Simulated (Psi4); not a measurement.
# TlBr (SMILES [Br][Tl]) at BHLYP/def2-TZVPPD (core potential)

What is the vertical electron affinity of TlBr at BHLYP/def2-TZVPPD (core potential)? Input form: a Python script.

Program for the calculation: Psi4 1.11.

1 further run of the same task is left out (set aside as unsound or not needed). Runs told in other sessions of the task aren't counted.

### Step 1. The molecule

TlBr: 2 atoms, total charge 0, spin state singlet. SMILES: `[Br][Tl]`. The bond length is the measured one.

Bond lengths: Br1–Tl2 2.618 Å.

### Step 2. The energy at BHLYP/def2-TZVPPD (core potential)

File brtl.xyz:

```xyz
2
BrTl
Br     0.000000     0.000000     0.000000
Tl     0.000000     0.000000     2.618191
```

File calc.py:

```python
import psi4

psi4.set_memory('1600 MB')
psi4.set_num_threads(1)
psi4.set_output_file('brtl.out', False)

with open('brtl.xyz') as f:
    atoms = ''.join(f.readlines()[2:])
m = psi4.geometry('0 1\n' + atoms + 'symmetry c1')

psi4.set_options({
    'reference': 'rks',
    'puream': True,
    'e_convergence': 1e-09,
    'd_convergence': 1e-08,
    'scf_type': 'pk',
    'dft_radial_points': 99,
    'dft_spherical_points': 590,
})

e_tot, wfn = psi4.energy('bhhlyp/def2-TZVPPD', molecule=m, return_wfn=True)
print('E =', round(e_tot, 9))
for k, v in sorted(psi4.core.scalar_variables().items()):
    print(f'{k:45s} {v:18.10f}')
```

Launch:

```bash
python calc.py
```

brtl.out, cut to the lines that bear on the results:

```text
[...]
    !!!  WARNING: ECP capability is in beta. Please check occupations closely.  !!!
[...]
  Running in c1 symmetry.
[...]
  Nuclear repulsion =  148.554956396401195
[...]
  Multiplicity = 1
[...]
  Nalpha       = 28
  Nbeta        = 28
[...]
    Number of basis functions: 113
[...]
   @RKS iter   1: -2746.20857838878692   -2.20538e+00   1.34066e-02 ADIIS/DIIS
[...]
   @RKS iter  11: -2746.62765279702671   -4.68390e-11   6.19165e-09 DIIS
[...]
    Orbital Energies [Eh]
    ---------------------
    Doubly Occupied:
       1A   -485.542746     2A    -63.461909     3A    -57.101453
       4A    -57.100853     5A    -57.100853     6A     -9.079081
       7A     -6.821688     8A     -6.819359     9A     -6.819359
      10A     -5.281578    11A     -3.199614    12A     -3.199614
      13A     -3.193528    14A     -2.796058    15A     -2.795205
      16A     -2.795205    17A     -2.793101    18A     -2.793098
      19A     -0.820826    20A     -0.748798    21A     -0.748798
      22A     -0.743383    23A     -0.743383    24A     -0.734236
      25A     -0.456603    26A     -0.315320    27A     -0.315320
      28A     -0.299088
[...]
  @RKS Final Energy: -2746.62765279702671
   => Energetics <=
    Nuclear Repulsion Energy =            148.5549563964011952
    One-Electron Energy =               -4182.7283005468270858
    Two-Electron Energy =                1341.9681872572505199
    DFT Exchange-Correlation Energy =     -54.4224959038514342
    Empirical Dispersion Energy =           0.0000000000000000
    VV10 Nonlocal Energy =                  0.0000000000000000
    Total Energy =                      -2746.6276527970267125
[...]
 Multipole Moments:
 ------------------------------------------------------------------------------------
     Multipole            Electronic (a.u.)      Nuclear  (a.u.)        Total (a.u.)
 ------------------------------------------------------------------------------------
 L = 1.  Multiply by 2.5417464519 to convert [e a0] to [Debye]
 Dipole X            :          0.0000001            0.0000000            0.0000001
 Dipole Y            :         -0.0000001            0.0000000           -0.0000001
 Dipole Z            :         97.9581393          -96.1467642            1.8113751
 Magnitude           :                                                    1.8113751
[...]
```

Standard output:

```text
E = -2746.627652797
CURRENT ENERGY                                  -2746.6276527970
CURRENT REFERENCE ENERGY                        -2746.6276527970
DD SOLVATION ENERGY                                 0.0000000000
DFT FUNCTIONAL TOTAL ENERGY                     -2746.6276527970
DFT TOTAL ENERGY                                -2746.6276527970
DFT VV10 ENERGY                                     0.0000000000
DFT XC ENERGY                                     -54.4224959039
GRID ELECTRONS ALPHA                               27.9999997428
GRID ELECTRONS BETA                                27.9999997428
GRID ELECTRONS TOTAL                               55.9999994857
NUCLEAR REPULSION ENERGY                          148.5549563964
ONE-ELECTRON ENERGY                             -4182.7283005468
PCM POLARIZATION ENERGY                             0.0000000000
PE ENERGY                                           0.0000000000
SCF ITERATION ENERGY                            -2746.6276527970
SCF ITERATIONS                                     11.0000000000
SCF TOTAL ENERGY                                -2746.6276527970
TWO-ELECTRON ENERGY                              1341.9681872573
XC GRID RADIAL POINTS                              99.0000000000
XC GRID SPHERICAL POINTS                          590.0000000000
XC GRID TOTAL POINTS                           110941.0000000000
```


### Step 3. The doublet anion: energy and gradient at UBHLYP/def2-TZVPPD (core potential)

brtl.xyz is that of step 2.

File job.py:

```python
import psi4

psi4.set_memory(1600000000)
psi4.set_num_threads(1)
psi4.core.set_output_file('psi4.out', False)

with open('brtl.xyz') as f:
    atoms = ''.join(f.readlines()[2:])
mol = psi4.geometry('-1 2\n' + atoms + 'symmetry c1\nno_reorient\nno_com')

options = {'reference': 'uks', 'puream': True, 'e_convergence': 1e-09, 'd_convergence': 1e-08, 'scf_type': 'pk', 'dft_radial_points': 99, 'dft_spherical_points': 590, 'maxiter': 100}
psi4.set_options(options)

energy_value, wavefunction = psi4.gradient('bhhlyp/def2-TZVPPD', molecule=mol, return_wfn=True)
print('gradient / Eh bohr^-1')
print(energy_value.np.round(6))
print(f'energy = {wavefunction.energy():.10f} Eh')
for k, v in sorted(psi4.core.scalar_variables().items()):
    print(f'{k:45s} {v:18.10f}')
```

Launch:

```bash
python job.py
```

psi4.out, cut to the lines that bear on the results:

```text
[...]
    !!!  WARNING: ECP capability is in beta. Please check occupations closely.  !!!
[...]
  Running in c1 symmetry.
[...]
  Nuclear repulsion =  148.554956396401195
[...]
  Multiplicity = 2
[...]
  Nalpha       = 29
  Nbeta        = 28
[...]
    Number of basis functions: 113
[...]
   @UKS iter   1: -2746.11652657958439   -2.07208e+00   1.37104e-02 ADIIS/DIIS
[...]
   @UKS iter  13: -2746.63664817864264   -1.72804e-11   6.03571e-09 DIIS
[...]
   @S^2 Observed:                7.528181454E-01
[...]
  @UKS Final Energy: -2746.63664817864264
   => Energetics <=
    Nuclear Repulsion Energy =            148.5549563964011952
    One-Electron Energy =               -4192.9941024837171426
    Two-Electron Energy =                1352.3132387989517156
    DFT Exchange-Correlation Energy =     -54.5107408902782566
    Empirical Dispersion Energy =           0.0000000000000000
    VV10 Nonlocal Energy =                  0.0000000000000000
    Total Energy =                      -2746.6366481786421900
  UHF NO Occupations:
  HONO-2 :   27  A 1.9998989
  HONO-1 :   28  A 1.9987863
[...]
 Multipole Moments:
 ------------------------------------------------------------------------------------
     Multipole            Electronic (a.u.)      Nuclear  (a.u.)        Total (a.u.)
 ------------------------------------------------------------------------------------
 L = 1.  Multiply by 2.5417464519 to convert [e a0] to [Debye]
 Dipole X            :          0.0000002            0.0000000            0.0000002
 Dipole Y            :          0.0000001            0.0000000            0.0000001
 Dipole Z            :       -106.7785244          103.9009426           -2.8775818
 Magnitude           :                                                    2.8775818
[...]
  -Total Gradient:
     Atom            X                  Y                   Z
    ------   -----------------  -----------------  -----------------
       1       -0.000000000976    -0.000000000224     0.029832710350
       2        0.000000000975     0.000000000224    -0.029843906059
[...]
```

Standard output:

```text
gradient / Eh bohr^-1
[[-0.       -0.        0.029833]
 [ 0.        0.       -0.029844]]
energy = -2746.6366481786 Eh
CURRENT ENERGY                                  -2746.6366481786
CURRENT REFERENCE ENERGY                        -2746.6366481786
DD SOLVATION ENERGY                                 0.0000000000
DFT FUNCTIONAL TOTAL ENERGY                     -2746.6366481786
DFT TOTAL ENERGY                                -2746.6366481786
DFT VV10 ENERGY                                     0.0000000000
DFT XC ENERGY                                     -54.5107408903
GRID ELECTRONS ALPHA                               28.9999997398
GRID ELECTRONS BETA                                27.9999997446
GRID ELECTRONS TOTAL                               56.9999994845
NUCLEAR REPULSION ENERGY                          148.5549563964
ONE-ELECTRON ENERGY                             -4192.9941024837
PCM POLARIZATION ENERGY                             0.0000000000
PE ENERGY                                           0.0000000000
SCF ITERATION ENERGY                            -2746.6366481786
SCF ITERATIONS                                     13.0000000000
SCF TOTAL ENERGY                                -2746.6366481786
TWO-ELECTRON ENERGY                              1352.3132387990
XC GRID RADIAL POINTS                              99.0000000000
XC GRID SPHERICAL POINTS                          590.0000000000
XC GRID TOTAL POINTS                           110945.0000000000
```

Hardware: 1 thread of Intel Xeon Platinum 8259CL at 2.50GHz (Skylake/Cascade Lake), shared host; peak memory 0.66 GiB.

### Step 4. Results

At BHLYP/def2-TZVPPD (core potential):

| quantity | value |
| --- | --- |
| singlet TlBr: total energy | -2746.62765 Eh |
| singlet TlBr: dipole moment | 4.60 D |
| singlet TlBr: HOMO energy | -8.14 eV |
| singlet TlBr: LUMO energy | -1.28 eV |
| singlet TlBr: HOMO–LUMO gap | 6.86 eV |
| doublet anion: total energy | -2746.63665 Eh |
| doublet anion: HOMO energy (highest over α and β) | 0.77 eV |
| doublet anion: LUMO energy (lowest over α and β) | 3.25 eV |
| doublet anion: ⟨S²⟩ | 0.753 |
| doublet anion: largest force on an atom | 1.535 eV/Å |
| vertical electron affinity (to the doublet anion) | 0.245 eV |

In words: At fixed nuclei the extra electron is bound by 0.24 eV (5.6 kcal/mol). The HOMO (doublet anion) lies at positive energy, 0.77 eV, from the functional's self-interaction, a short basis or an electron that isn't bound; only total energies against the neutral tell.
